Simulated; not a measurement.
# AlIn3Sb2: one candidate of a structure search, part 2 of 3

Aim: relax a trial structure of AlIn3Sb2 and see where it ends.

DFT PBE, scalar-relativistic, plane waves, PAW. Earlier steps stand in the parts before.

### 4 Relaxation on the finer mesh

The end of the coarse run is made exact in the group found at a tolerance of 0.06 Å and reduced to its primitive cell.

Contents of input.yaml:

```yaml
crystal:
  lattice:
    - [6.7981154536, 0.0, 0.0]
    - [-3.3990577268, 5.8873406807, 0.0]
    - [0.0, 0.0, 4.7067863911]
  atoms:
    - { symbol: Al, position: [0.0, 0.0, 0.0] }
    - { symbol: In, position: [0.5, 0.0, 0.5] }
    - { symbol: In, position: [0.5, 0.5, 0.5] }
    - { symbol: In, position: [0.0, 0.5, 0.5] }
    - { symbol: Sb, position: [0.3333333333, 0.6666666667, 0.0] }
    - { symbol: Sb, position: [0.6666666667, 0.3333333333, 0.0] }
basis:
  ecutwfc: 420
kpoints:
  mp_grid: { grid: [6, 6, 8] }
hamiltonian:
  xc: pbe
scf:
  occupations: { method: gaussian, width: 0.1 }
output:
  forces: true
  stress: true
  eigenvalues: true
  write_density: true
  write_potential: true
  elf: true
  volumetric_format: npy
relax:
  adjacent_minimum: "off"
  f_tol: 0.01
  max_steps: 80
  cell: { stress_tol: 0.05 }
```

Command:

```
> dft run input.yaml --threads 1 --pin off --max-ram 2560MiB --backend cpu --events-out ev --progress --plain --runs-dir out
```

The log of the run:

```text
Warning: RAYON_NUM_THREADS=1 ignored (pool sized by the plan → 1); use --threads N
Engine: dft, x86_64-unknown-linux-gnu
Pseudopotentials: kind: paw
Pseudopotential: Al, paw, valence charge 3, recommended cutoff 420 eV (normal), Al.paw
Pseudopotential: In, paw, valence charge 13, recommended cutoff 420 eV (normal), In.paw
Pseudopotential: Sb, paw, valence charge 15, recommended cutoff 420 eV (normal), Sb.paw
Functional definition: PBE
  parameter kappa = 0.804
  parameter beta = 0.06672455060314922
  exchange = pbe_x(kappa = kappa, mu = beta*pi^2/3)
  correlation = pbe_c(beta = beta)
Crystal: 6 atoms, lattice volume = 188.379 Å³
Basis set: ecut = 420 eV, 3651 PW (Γ), exchange–correlation on 96×96×64 points (8 copies of the dense FFT grid, shifted against one another)
Bands: 44, of which v1, the nominal top of the filled ones, is band 36 counted from 1 (35 counted from 0)
Symmetry: 24 space group operations
Space group: P6/mmm (ITA 191), of the structure as read, at distance tolerance 5.7e-5 Å
k-points: 35 of 288
Non-local potential: Al, projectors of the file, l = 0: 2, l = 1: 2, l = 2: 1
Non-local potential: In, projectors of the file, l = 0: 2, l = 1: 2, l = 2: 2, l = 3: 2
Non-local potential: Sb, projectors of the file, l = 0: 2, l = 1: 2, l = 2: 2, l = 3: 2
PAW form: soft (Blöchl's): semilocal exchange-correlation on the pseudo side does not see the compensation charge
PAW one-centre angular grid: Al, 110 points (default); XC on 64 Gauss nodes
PAW one-centre angular grid: In, 590 points (default); XC on 64 Gauss nodes
PAW one-centre angular grid: Sb, 590 points (default); XC on 64 Gauss nodes
Initial density: superposition of atomic densities (neutral atoms: chi_scale 0, normalization atom), corrected by the library's trained network
Initial wavefunctions: pseudopotential atomic-orbital guess
Functional: x = pbe(κ = 0.804, μ = 0.2195149727645171), c = pbe(β = 0.06672455060314922)
SCF iter   1: F=—  HF=-30297.667749 eV  |F-HF|=—  |Δ(HF+E_count)|=         —  Δρ=1.88e-3  dr2=1.28e-2  ethr=1.77e-3  ⟨swp⟩=7.5  Hψ=6304  notcnv=0
preconditioner: auto → Kerker (q_TF=auto, 2.324 Å⁻¹)  [metal: Δε(μ)=0.007 eV  Ē_g=12.369 eV  σ=0.100 eV  W_gap=0.04  n_scr=44 (ndim 8)  ℏωp=19.5 eV  f_vac=0.000  D(μ)=3.95/eV (n_scr^D=26)]
SCF iter   2: F=—  HF=-30297.662165 eV  |F-HF|=—  |Δ(HF+E_count)|=   5.58e-3  Δρ=1.07e-3  dr2=5.96e-3  ethr=1.77e-5  ⟨swp⟩=2.0  Hψ=2613  notcnv=0
SCF iter   3: F=—  HF=-30297.661571 eV  |F-HF|=—  |Δ(HF+E_count)|=   5.94e-4  Δρ=6.34e-4  dr2=1.22e-3  ethr=8.28e-6  ⟨swp⟩=3.0  Hψ=2477  notcnv=0
SCF iter   4: F=—  HF=-30297.661289 eV  |F-HF|=—  |Δ(HF+E_count)|=   2.81e-4  Δρ=2.55e-4  dr2=2.09e-4  ethr=1.69e-6  ⟨swp⟩=2.2  Hψ=1872  notcnv=0
SCF iter   5: F=—  HF=-30297.661258 eV  |F-HF|=—  |Δ(HF+E_count)|=   3.15e-5  Δρ=9.53e-5  dr2=3.18e-5  ethr=2.90e-7  ⟨swp⟩=2.0  Hψ=2388  notcnv=0
SCF iter   6: F=—  HF=-30297.661260 eV  |F-HF|=—  |Δ(HF+E_count)|=   1.99e-6  Δρ=3.45e-5  dr2=4.64e-6  ethr=4.42e-8  ⟨swp⟩=2.7  Hψ=2501  notcnv=0
SCF iter   7: F=—  HF=-30297.661259 eV  |F-HF|=—  |Δ(HF+E_count)|=   4.55e-7  Δρ=1.26e-5  dr2=4.83e-7  ethr=6.44e-9  ⟨swp⟩=2.0  Hψ=2377  notcnv=0
SCF iter   8: F=-30297.661259 eV  HF=-30297.661259 eV  |F-HF|=3.54e-9  |Δ(HF+E_count)|=   4.97e-8  Δρ=4.43e-6  dr2=3.31e-8  ethr=1.39e-10  ⟨swp⟩=13.7  Hψ=10747  notcnv=0
SCF 1 converged in 8 iterations: F = -30297.661259 eV  dr2 = 3.31e-8
relax step   1: F+E_penalty+E_count = -30297.66125928 eV  Δ(F+E_penalty+E_count) = +0.000e0 eV  max|allowed force component| = 1.110e-16 eV/Å  Δτ_max = 0.0000 Å  P = +0.486 GPa  Ω = 188.379 Å³  (8 SCF iters, dr2 threshold 1.00e-7 eV, accepted)
Crystal: 6 atoms, lattice volume = 190.592 Å³
Basis set: ecut = 420 eV, 3675 PW (Γ), exchange–correlation on 96×96×64 points (8 copies of the dense FFT grid, shifted against one another)
Initial density: handed on by an earlier stage of this run
Initial wavefunctions: those handed on with the density
iter 1 solved again at ethr=3.08e-6 eV; its pass at ethr=3.10e-3 eV (dr2=2.22e-3 eV) is discarded
SCF iter   1: F=—  HF=-30297.672821 eV  |F-HF|=—  |Δ(HF+E_count)|=         —  Δρ=6.75e-4  dr2=2.11e-3  ethr=3.08e-6  ⟨swp⟩=2.6  Hψ=8553  notcnv=0
preconditioner: auto → Kerker (q_TF=auto, 2.320 Å⁻¹)  [metal: Δε(μ)=0.017 eV  Ē_g=12.309 eV  σ=0.100 eV  W_gap=0.10  n_scr=44 (ndim 8)  ℏωp=19.4 eV  f_vac=0.000  D(μ)=3.79/eV (n_scr^D=26)]
SCF iter   2: F=—  HF=-30297.672543 eV  |F-HF|=—  |Δ(HF+E_count)|=   2.78e-4  Δρ=4.26e-4  dr2=8.14e-4  ethr=2.93e-6  ⟨swp⟩=1.0  Hψ=1541  notcnv=0
SCF iter   3: F=—  HF=-30297.672376 eV  |F-HF|=—  |Δ(HF+E_count)|=   1.67e-4  Δρ=9.52e-5  dr2=4.43e-5  ethr=1.13e-6  ⟨swp⟩=2.0  Hψ=1880  notcnv=0
SCF iter   4: F=—  HF=-30297.672375 eV  |F-HF|=—  |Δ(HF+E_count)|=   9.18e-7  Δρ=4.13e-5  dr2=1.10e-5  ethr=6.15e-8  ⟨swp⟩=2.5  Hψ=2318  notcnv=0
SCF iter   5: F=—  HF=-30297.672375 eV  |F-HF|=—  |Δ(HF+E_count)|=   6.57e-7  Δρ=1.37e-5  dr2=9.76e-7  ethr=1.53e-8  ⟨swp⟩=2.0  Hψ=1814  notcnv=0
SCF iter   6: F=-30297.672375 eV  HF=-30297.672375 eV  |F-HF|=2.08e-8  |Δ(HF+E_count)|=   1.17e-7  Δρ=4.48e-6  dr2=1.10e-7  ethr=8.33e-10  ⟨swp⟩=11.1  Hψ=10898  notcnv=0
SCF 2 converged in 6 iterations: F = -30297.672375 eV  dr2 = 1.10e-7
relax step   2: F+E_penalty+E_count = -30297.67237494 eV  Δ(F+E_penalty+E_count) = -1.112e-2 eV  max|allowed force component| = 1.295e-16 eV/Å  Δτ_max = 0.0000 Å  P = -0.168 GPa  Ω = 190.592 Å³  energy of the carried Pulay correction = -4.374e-4 eV  (6 SCF iters, dr2 threshold 6.00e-7 eV, accepted)
Crystal: 6 atoms, lattice volume = 189.854 Å³
Basis set: ecut = 420 eV, 3677 PW (Γ), exchange–correlation on 96×96×64 points (8 copies of the dense FFT grid, shifted against one another)
iter 1 solved again at ethr=1.47e-6 eV; its pass at ethr=3.10e-3 eV (dr2=1.06e-3 eV) is discarded
SCF iter   1: F=—  HF=-30297.676429 eV  |F-HF|=—  |Δ(HF+E_count)|=         —  Δρ=4.32e-4  dr2=1.04e-3  ethr=1.47e-6  ⟨swp⟩=2.2  Hψ=8033  notcnv=0
preconditioner: auto → Kerker (q_TF=auto, 2.321 Å⁻¹)  [metal: Δε(μ)=0.004 eV  Ē_g=12.304 eV  σ=0.100 eV  W_gap=0.02  n_scr=44 (ndim 8)  ℏωp=19.4 eV  f_vac=0.000  D(μ)=3.60/eV (n_scr^D=20)]
SCF iter   2: F=—  HF=-30297.676276 eV  |F-HF|=—  |Δ(HF+E_count)|=   1.54e-4  Δρ=2.64e-4  dr2=3.75e-4  ethr=1.44e-6  ⟨swp⟩=1.0  Hψ=1541  notcnv=0
SCF iter   3: F=—  HF=-30297.676198 eV  |F-HF|=—  |Δ(HF+E_count)|=   7.82e-5  Δρ=5.23e-5  dr2=1.33e-5  ethr=5.21e-7  ⟨swp⟩=2.0  Hψ=1850  notcnv=0
SCF iter   4: F=—  HF=-30297.676201 eV  |F-HF|=—  |Δ(HF+E_count)|=   3.46e-6  Δρ=2.15e-5  dr2=2.78e-6  ethr=1.85e-8  ⟨swp⟩=2.0  Hψ=2154  notcnv=0
SCF iter   5: F=—  HF=-30297.676201 eV  |F-HF|=—  |Δ(HF+E_count)|=   9.38e-8  Δρ=7.34e-6  dr2=2.55e-7  ethr=3.86e-9  ⟨swp⟩=2.0  Hψ=1792  notcnv=0
SCF iter   6: F=-30297.676201 eV  HF=-30297.676201 eV  |F-HF|=1.54e-8  |Δ(HF+E_count)|=   5.14e-8  Δρ=2.68e-6  dr2=4.90e-8  ethr=3.14e-10  ⟨swp⟩=10.1  Hψ=10084  notcnv=0
the search or the solves at the SCF's close seem to have found levels that the self-consistency loop had missed (the run counts 1). By its estimate they hold under 1e-12 electrons; where the run keeps them, the occupations were computed again with them
SCF 3 converged in 6 iterations: F = -30297.676201 eV  dr2 = 4.90e-8
relax step   3: F+E_penalty+E_count = -30297.67620122 eV  Δ(F+E_penalty+E_count) = -3.826e-3 eV  max|allowed force component| = 7.187e-30 eV/Å  Δτ_max = 0.0000 Å  P = -0.185 GPa  Ω = 189.854 Å³  energy of the carried Pulay correction = -2.999e-4 eV  (6 SCF iters, dr2 threshold 2.26e-7 eV, accepted)
[... from here on, the SCF cycles and remarks between the steps are left out ...]
relax step   4: F+E_penalty+E_count = -30297.68736043 eV  Δ(F+E_penalty+E_count) = -1.116e-2 eV  max|allowed force component| = 1.850e-17 eV/Å  Δτ_max = 0.0000 Å  P = +0.097 GPa  Ω = 186.837 Å³  energy of the carried Pulay correction = +2.758e-4 eV  (7 SCF iters, dr2 threshold 1.81e-7 eV, accepted)
relax step   5: F+E_penalty+E_count = -30297.74961766 eV  Δ(F+E_penalty+E_count) = -6.226e-2 eV  max|allowed force component| = 3.547e-17 eV/Å  Δτ_max = 0.0000 Å  P = +0.390 GPa  Ω = 182.368 Å³  energy of the carried Pulay correction = +1.138e-3 eV  (6 SCF iters, dr2 threshold 6.00e-7 eV, accepted)
relax step   6: F+E_penalty+E_count = -30297.85866299 eV  Δ(F+E_penalty+E_count) = -1.090e-1 eV  max|allowed force component| = 3.701e-17 eV/Å  Δτ_max = 0.0000 Å  P = +0.445 GPa  Ω = 178.037 Å³  energy of the carried Pulay correction = +1.984e-3 eV  (7 SCF iters, dr2 threshold 6.00e-7 eV, accepted)
relax step   7: F+E_penalty+E_count = -30297.85265122 eV  Δ(F+E_penalty+E_count) = +6.012e-3 eV  max|allowed force component| = 1.850e-17 eV/Å  Δτ_max = 0.0000 Å  P = +0.671 GPa  Ω = 175.101 Å³  energy of the carried Pulay correction = +2.558e-3 eV  (6 SCF iters, dr2 threshold 6.00e-7 eV, rejected (line search))
relax step   8: F+E_penalty+E_count = -30297.87927232 eV  Δ(F+E_penalty+E_count) = -2.061e-2 eV  max|allowed force component| = 1.156e-18 eV/Å  Δτ_max = 0.0000 Å  P = +0.059 GPa  Ω = 178.907 Å³  energy of the carried Pulay correction = +1.789e-3 eV  (10 SCF iters, accepted)
relax step   9: F+E_penalty+E_count = -30297.87925538 eV  Δ(F+E_penalty+E_count) = +1.695e-5 eV  max|allowed force component| = 2.236e-17 eV/Å  Δτ_max = 0.0000 Å  P = -0.010 GPa  Ω = 179.240 Å³  energy of the carried Pulay correction = +1.721e-3 eV  (4 SCF iters, dr2 threshold 1.55e-8 eV, accepted)
relax step  10: F+E_penalty+E_count = -30297.88344691 eV  Δ(F+E_penalty+E_count) = -4.192e-3 eV  max|allowed force component| = 2.776e-17 eV/Å  Δτ_max = 0.0000 Å  P = +0.053 GPa  Ω = 179.240 Å³  stress off target by 2.05e-1 GPa  SCF on the basis re-selected at this cell (its energy is not comparable with the rows above)  (6 SCF iters)
relax step  11: F+E_penalty+E_count = -30297.88376909 eV  Δ(F+E_penalty+E_count) = -3.222e-4 eV  max|allowed force component| = 1.249e-16 eV/Å  Δτ_max = 0.0000 Å  P = +0.012 GPa  Ω = 179.323 Å³  energy of the carried Pulay correction = -1.578e-5 eV  (4 SCF iters, dr2 threshold 1.05e-7 eV, accepted)
Basis set: ecut = 420 eV, 3529 PW (Γ), exchange–correlation on 90×90×80 points (8 copies of the dense FFT grid, shifted against one another)
iter 1 solved again at ethr=4.59e-7 eV; its pass at ethr=3.10e-3 eV (dr2=3.30e-4 eV) is discarded
SCF iter   1: F=—  HF=-30297.883766 eV  |F-HF|=—  |Δ(HF+E_count)|=         —  Δρ=5.54e-6  dr2=4.04e-8  ethr=4.59e-7  ⟨swp⟩=3.0  Hψ=10236  notcnv=0
eigensolver tolerance schedule: the retry pair's looser diagonalisation over-reported the residual by 8165.75 of it (diagonalisation noise at an unbounded share of the residual, at the tolerance the schedule requests for it); recorded, not acted on — ethr = c·dr2/N_el stays at c = 1.0e-1
preconditioner: auto → Kerker (q_TF=auto, 2.343 Å⁻¹)  [metal: Δε(μ)=0.023 eV  Ē_g=12.353 eV  σ=0.100 eV  W_gap=0.13  n_scr=46 (ndim 8)  ℏωp=20.0 eV  f_vac=0.007  D(μ)=3.29/eV (n_scr^D=20)]
SCF iter   2: F=—  HF=-30297.883787 eV  |F-HF|=—  |Δ(HF+E_count)|=   2.06e-5  Δρ=2.93e-6  dr2=1.78e-8  ethr=5.62e-11  ⟨swp⟩=3.1  Hψ=3758  notcnv=0
SCF iter   3: F=—  HF=-30297.883787 eV  |F-HF|=—  |Δ(HF+E_count)|=   1.87e-8  Δρ=1.25e-6  dr2=7.47e-9  ethr=2.48e-11  ⟨swp⟩=1.2  Hψ=1547  notcnv=0
SCF iter   4: F=—  HF=-30297.883787 eV  |F-HF|=—  |Δ(HF+E_count)|=   1.26e-9  Δρ=5.66e-7  dr2=1.06e-9  ethr=1.04e-11  ⟨swp⟩=2.0  Hψ=1832  notcnv=0
SCF iter   5: F=—  HF=-30297.883787 eV  |F-HF|=—  |Δ(HF+E_count)|=  4.80e-10  Δρ=1.72e-7  dr2=1.05e-10  ethr=1.47e-12  ⟨swp⟩=2.0  Hψ=1862  notcnv=0
SCF iter   6: F=-30297.883787 eV  HF=-30297.883787 eV  |F-HF|=1.46e-11  |Δ(HF+E_count)|=  2.18e-11  Δρ=7.41e-8  dr2=1.20e-11  ethr=1.00e-12  ⟨swp⟩=6.6  Hψ=7067  notcnv=0
SCF 12 converged in 6 iterations: F = -30297.883787 eV  dr2 = 1.20e-11
relax step  12: F+E_penalty+E_count = -30297.88378658 eV  Δ(F+E_penalty+E_count) = -1.749e-5 eV  max|allowed force component| = 1.288e-16 eV/Å  Δτ_max = 0.0000 Å  P = +0.012 GPa  Ω = 179.323 Å³  stress off target by 1.96e-2 GPa  SCF on the basis re-selected at this cell (its energy is not comparable with the rows above)  (6 SCF iters)
basis re-selected at this cell: Δ(F+E_penalty+E_count) = -1.749e-5 eV, ΔP = -0.000 GPa vs the last step (what re-selecting the basis moved, of the pressure what is left beyond the Pulay correction that the steps carried, after the strain that the cell walked since its last selection, with what the two solves' SCF thresholds leave and, on support functions, any second-order correction that the steps lacked; it is no measure of the basis error at this ecutwfc). The dense FFT grid was sized anew with the basis: this SCF ran on 45×45×40 points, the steps before it on 45×45×36, so part of this shift can come from that change (see relax.cell in the input reference). This SCF's stress stands 1.96e-2 GPa from its target on what of the cell is left free (relax.cell.stress_tol is 5.00e-2 GPa) and its largest allowed force component is 1.29e-16 eV/Å (relax.f_tol is 1.00e-2 eV/Å): within both
SCF converged after 6 iterations
Free energy (F): -30297.883787 eV
Harris-Foulkes:  -30297.883787 eV  (|F-HF|=1.46e-11)
Internal energy: -30297.867356 eV  (E = F + TS)
E sigma→0 (E₀):  -30297.875571 eV
Entropy (-TS):   -0.016430 eV (-2.738 meV/atom)
Fermi energy:    8.011899 eV
--- Per-component energies (eV) ---
  E_band       = -530.704682
  E_kinetic    = 1152.752033
  E_local      = -7900.206448  (includes V_loc(G=0)·N_el)
  E_nonlocal   = 1833.072951
  E_hartree    = 3393.245276
  E_xc         = -960.534217
  E_vxc        = -515.846832  (∫ρ·V_xc dr)
  E_paw        = -22072.885410  (= ΣΔE_a)
  E_vpaw       = -1886.966875  (= ΣTr[D̂ρ^β])
  E_aug_tail   = 0.000072  (compensation charges beyond the density's cutoff)
  E_ewald      = -5743.311612
  E_smearing   = -0.016430  (= −TS)
  E_closure    = -0.000000  (closes the sum)
  Σ components = -30297.883787   (vs F -30297.883787, Δ=0.00e0)
--- Forces (eV/Å), atoms counted from 1 ---
  atom   1  Al    -0.00000000     0.00000000     0.00000000
  atom   2  In    -0.00000000     0.00000000     0.00000000
  atom   3  In     0.00000000     0.00000000     0.00000000
  atom   4  In    -0.00000000     0.00000000     0.00000000
  atom   5  Sb     0.00000000    -0.00000000    -0.00000000
  atom   6  Sb    -0.00000000     0.00000000     0.00000000
  max |Σ_I F_I| component: 4.63e-18 eV/Å
--- Stress (GPa, compression-positive) ---
        0.019577       0.000000      -0.000000
       -0.000000       0.019577       0.000000
       -0.000000       0.000000      -0.002643
  P = ⅓ Tr σ = 0.0122 GPa (0.122 kbar)
--- Band table (eV; the first three rows and the last of 35) ---
  k-point 0: bands = ["-21.0141", "-21.0012", "-21.0012", "-20.9995", "-20.9939", "-20.9939", "-20.9707", "-20.9707", "-20.9573", "-20.9573", "-6.8910", "-6.7728", "-6.7728", "-6.7121", "-6.5829", "-6.5254", "-6.5254", "-6.4008", "-6.4008", "-6.3661", "-6.3597", "-6.3597", "-6.2811", "-6.2811", "-6.1313", "-2.7441", "-0.2841", "2.5906", "3.7919", "3.7919", "3.9778", "4.7158", "5.7231", "5.7231", "6.6475", "7.5112", "8.4191", "8.4191", "9.7803", "9.7803", "10.0656", "10.0656", "10.2108", "12.3302"]
  k-point 1: bands = ["-21.0140", "-21.0012", "-21.0012", "-20.9995", "-20.9939", "-20.9939", "-20.9707", "-20.9707", "-20.9573", "-20.9573", "-6.8911", "-6.7728", "-6.7728", "-6.7156", "-6.5788", "-6.5262", "-6.5262", "-6.3998", "-6.3998", "-6.3662", "-6.3599", "-6.3599", "-6.2804", "-6.2804", "-6.1313", "-2.6859", "-0.2228", "1.8693", "3.8708", "3.8708", "4.6450", "4.9800", "5.8081", "5.8081", "5.8194", "7.7410", "7.7410", "8.4823", "9.4084", "9.4084", "9.9319", "10.8914", "10.8914", "12.3725"]
  k-point 2: bands = ["-21.0139", "-21.0013", "-21.0013", "-20.9995", "-20.9938", "-20.9938", "-20.9707", "-20.9707", "-20.9573", "-20.9573", "-6.8914", "-6.7727", "-6.7727", "-6.7241", "-6.5688", "-6.5282", "-6.5282", "-6.3974", "-6.3974", "-6.3663", "-6.3604", "-6.3604", "-6.2786", "-6.2786", "-6.1313", "-2.5226", "-0.0616", "0.9174", "4.1077", "4.1077", "4.7543", "4.8731", "6.0581", "6.0581", "6.4510", "6.7468", "6.7468", "8.6578", "8.6578", "9.4349", "9.8437", "12.3055", "12.3055", "12.4940"]
  k-point 34: bands = ["-21.0080", "-21.0080", "-21.0022", "-20.9976", "-20.9976", "-20.9930", "-20.9783", "-20.9625", "-20.9625", "-20.9496", "-6.6892", "-6.6434", "-6.6434", "-6.5900", "-6.5900", "-6.5006", "-6.5006", "-6.4853", "-6.4191", "-6.4166", "-6.4166", "-6.4103", "-6.3777", "-6.3777", "-6.3298", "-1.1894", "-1.1894", "1.1489", "1.1489", "2.9613", "3.9129", "6.4025", "6.4025", "6.5267", "8.0662", "8.0662", "8.5189", "9.8066", "10.7336", "10.7336", "11.3160", "11.3160", "11.9567", "11.9567"]
--- Relaxed structure (10 steps of the walk, 9 accepted, 2 SCFs on fresh bases) ---
  F+E_penalty+E_count = -30297.88378658 eV   max|allowed force component| = 1.288e-16 eV/Å   (the final SCF, on the basis selected at the relaxed cell)
  cell:  # Å, volume = 179.3231 Å³
    - [6.192233467313113, -1.0353867692535358e-32, 5.709853506912882e-34]
    - [-3.0961167336565567, 5.362631488857354, 6.340197352362777e-18]
    - [3.95331043800207e-34, 5.0688343402439274e-18, 5.4002146965140705]
  atoms:
    - { symbol: Al, position: [-2.9103308808370855e-34, 4.339025406484279e-35, -7.325840766710897e-38] }
    - { symbol: In, position: [0.49999999999999994, 0.0, 0.49999999999999994] }
    - { symbol: In, position: [0.5, 0.5, 0.49999999999999994] }
    - { symbol: In, position: [2.7519272116554993e-17, 0.5, 0.49999999999999994] }
    - { symbol: Sb, position: [0.3333333333333333, 0.6666666666666667, -1.4444474582904269e-33] }
    - { symbol: Sb, position: [0.6666666666666666, 0.3333333333333333, 1.4444474582904269e-33] }
```

Wall time 4.4 min (1 thread of AMD EPYC 7R43 (Zen 3), shared host); peak memory 0.62 GiB.

Relaxation path:

```
step  energy from step 1 (eV/cell)  largest force component (eV/Å)  pressure (GPa)  volume (Å³)
   1                        0.0000                          0.0000            0.49       188.38
   2                       -0.0111                          0.0000           -0.17       190.59
   3                       -0.0149                          0.0000           -0.18       189.85
   4                       -0.0261                          0.0000            0.10       186.84
   5                       -0.0884                          0.0000            0.39       182.37
   6                       -0.1974                          0.0000            0.45       178.04
   7                       -0.1914                          0.0000            0.67       175.10
   8                       -0.2180                          0.0000            0.06       178.91
   9                       -0.2180                          0.0000           -0.01       179.24
  10                       -0.2222                          0.0000            0.05       179.24
  11                       -0.2225                          0.0000            0.01       179.32
  12                       -0.2225                          0.0000            0.01       179.32
```

Step 1 is the start. Steps 10, 12 each repeat the geometry before them on a plane-wave basis chosen anew, so the energy can jump there without any move. Step 7 was tried and not accepted.

|  | before | after | change |
| --- | --- | --- | --- |
| a (Å) | 6.798 | 6.192 | -8.9 % |
| b (Å) | 6.798 | 6.192 | -8.9 % |
| c (Å) | 4.707 | 5.400 | +14.7 % |
| volume (Å³/atom) | 31.40 | 29.89 | -4.8 % |
| shortest distance (Å) | 3.064 | 3.096 | +1.0 % |
| space group (0.01 Å) | P6/mmm | P6/mmm | same |

Forces and stress were held to the start's 24 operations: a distortion of lower symmetry was not tested.

Density in a lattice plane of the grid's cell (edges 6.19 and 6.19 Å, at 0.000 of the third edge), which holds Al and Sb.

Ten even steps from ' ' (0.07 e/Å³) to '@' (20.03 e/Å³):
```
                                                
                                                
                                                
                                                
              ..::--::                          
            ..==%%##--                          
            --%%@@**..                          
          ..--++==..                            
            ....                                
                                                
                                  ....          
                              ..==++--..        
                            ..**@@%%--          
                            --##%%==..          
                            ::--::..            
                                                
                                                
                                                
                                                
                                                
```
Columns run along the first of these edges and rows up along the second, over one cell in 24 and 20 even steps from the bottom left corner. Atoms in the plane (fractional): Al at (1.00, 0.00), Sb at (0.33, 0.67), Sb at (0.67, 0.33).

ELF in the same plane.

Ten even steps from '0' (0.00) to '9' (0.92):
```
647974222334433223589746
589853344555554333689854
987434554444455433689988
754345543223445433578998
433454320002345422356665
223543200002455322233332
224542000013453222333322
234432000134442234555432
235443212345433455545543
335444344443334444344453
234554555433454321234453
223455543224443100023443
222333322235431000024542
223333222355420000234532
456665322454320002345433
789987533454432234554345
988998633455444445543478
545898633345555544335898
664798532233443322247974
974897422222322222479847
```
Columns run along the first of these edges and rows up along the second, over one cell in 24 and 20 even steps from the bottom left corner. Atoms in the plane (fractional): Al at (1.00, 0.00), Sb at (0.33, 0.67), Sb at (0.67, 0.33).

Both are smooth fields of the valence electrons: close to the nuclei they are not physical.

Outside the cores ELF peaks at 0.87 in the shell around Al, 1.0 Å from Al; 0.52 beside Sb, off the lines to its neighbours, 1.3 Å from Sb.

(Part 2 of 3 ends here.)
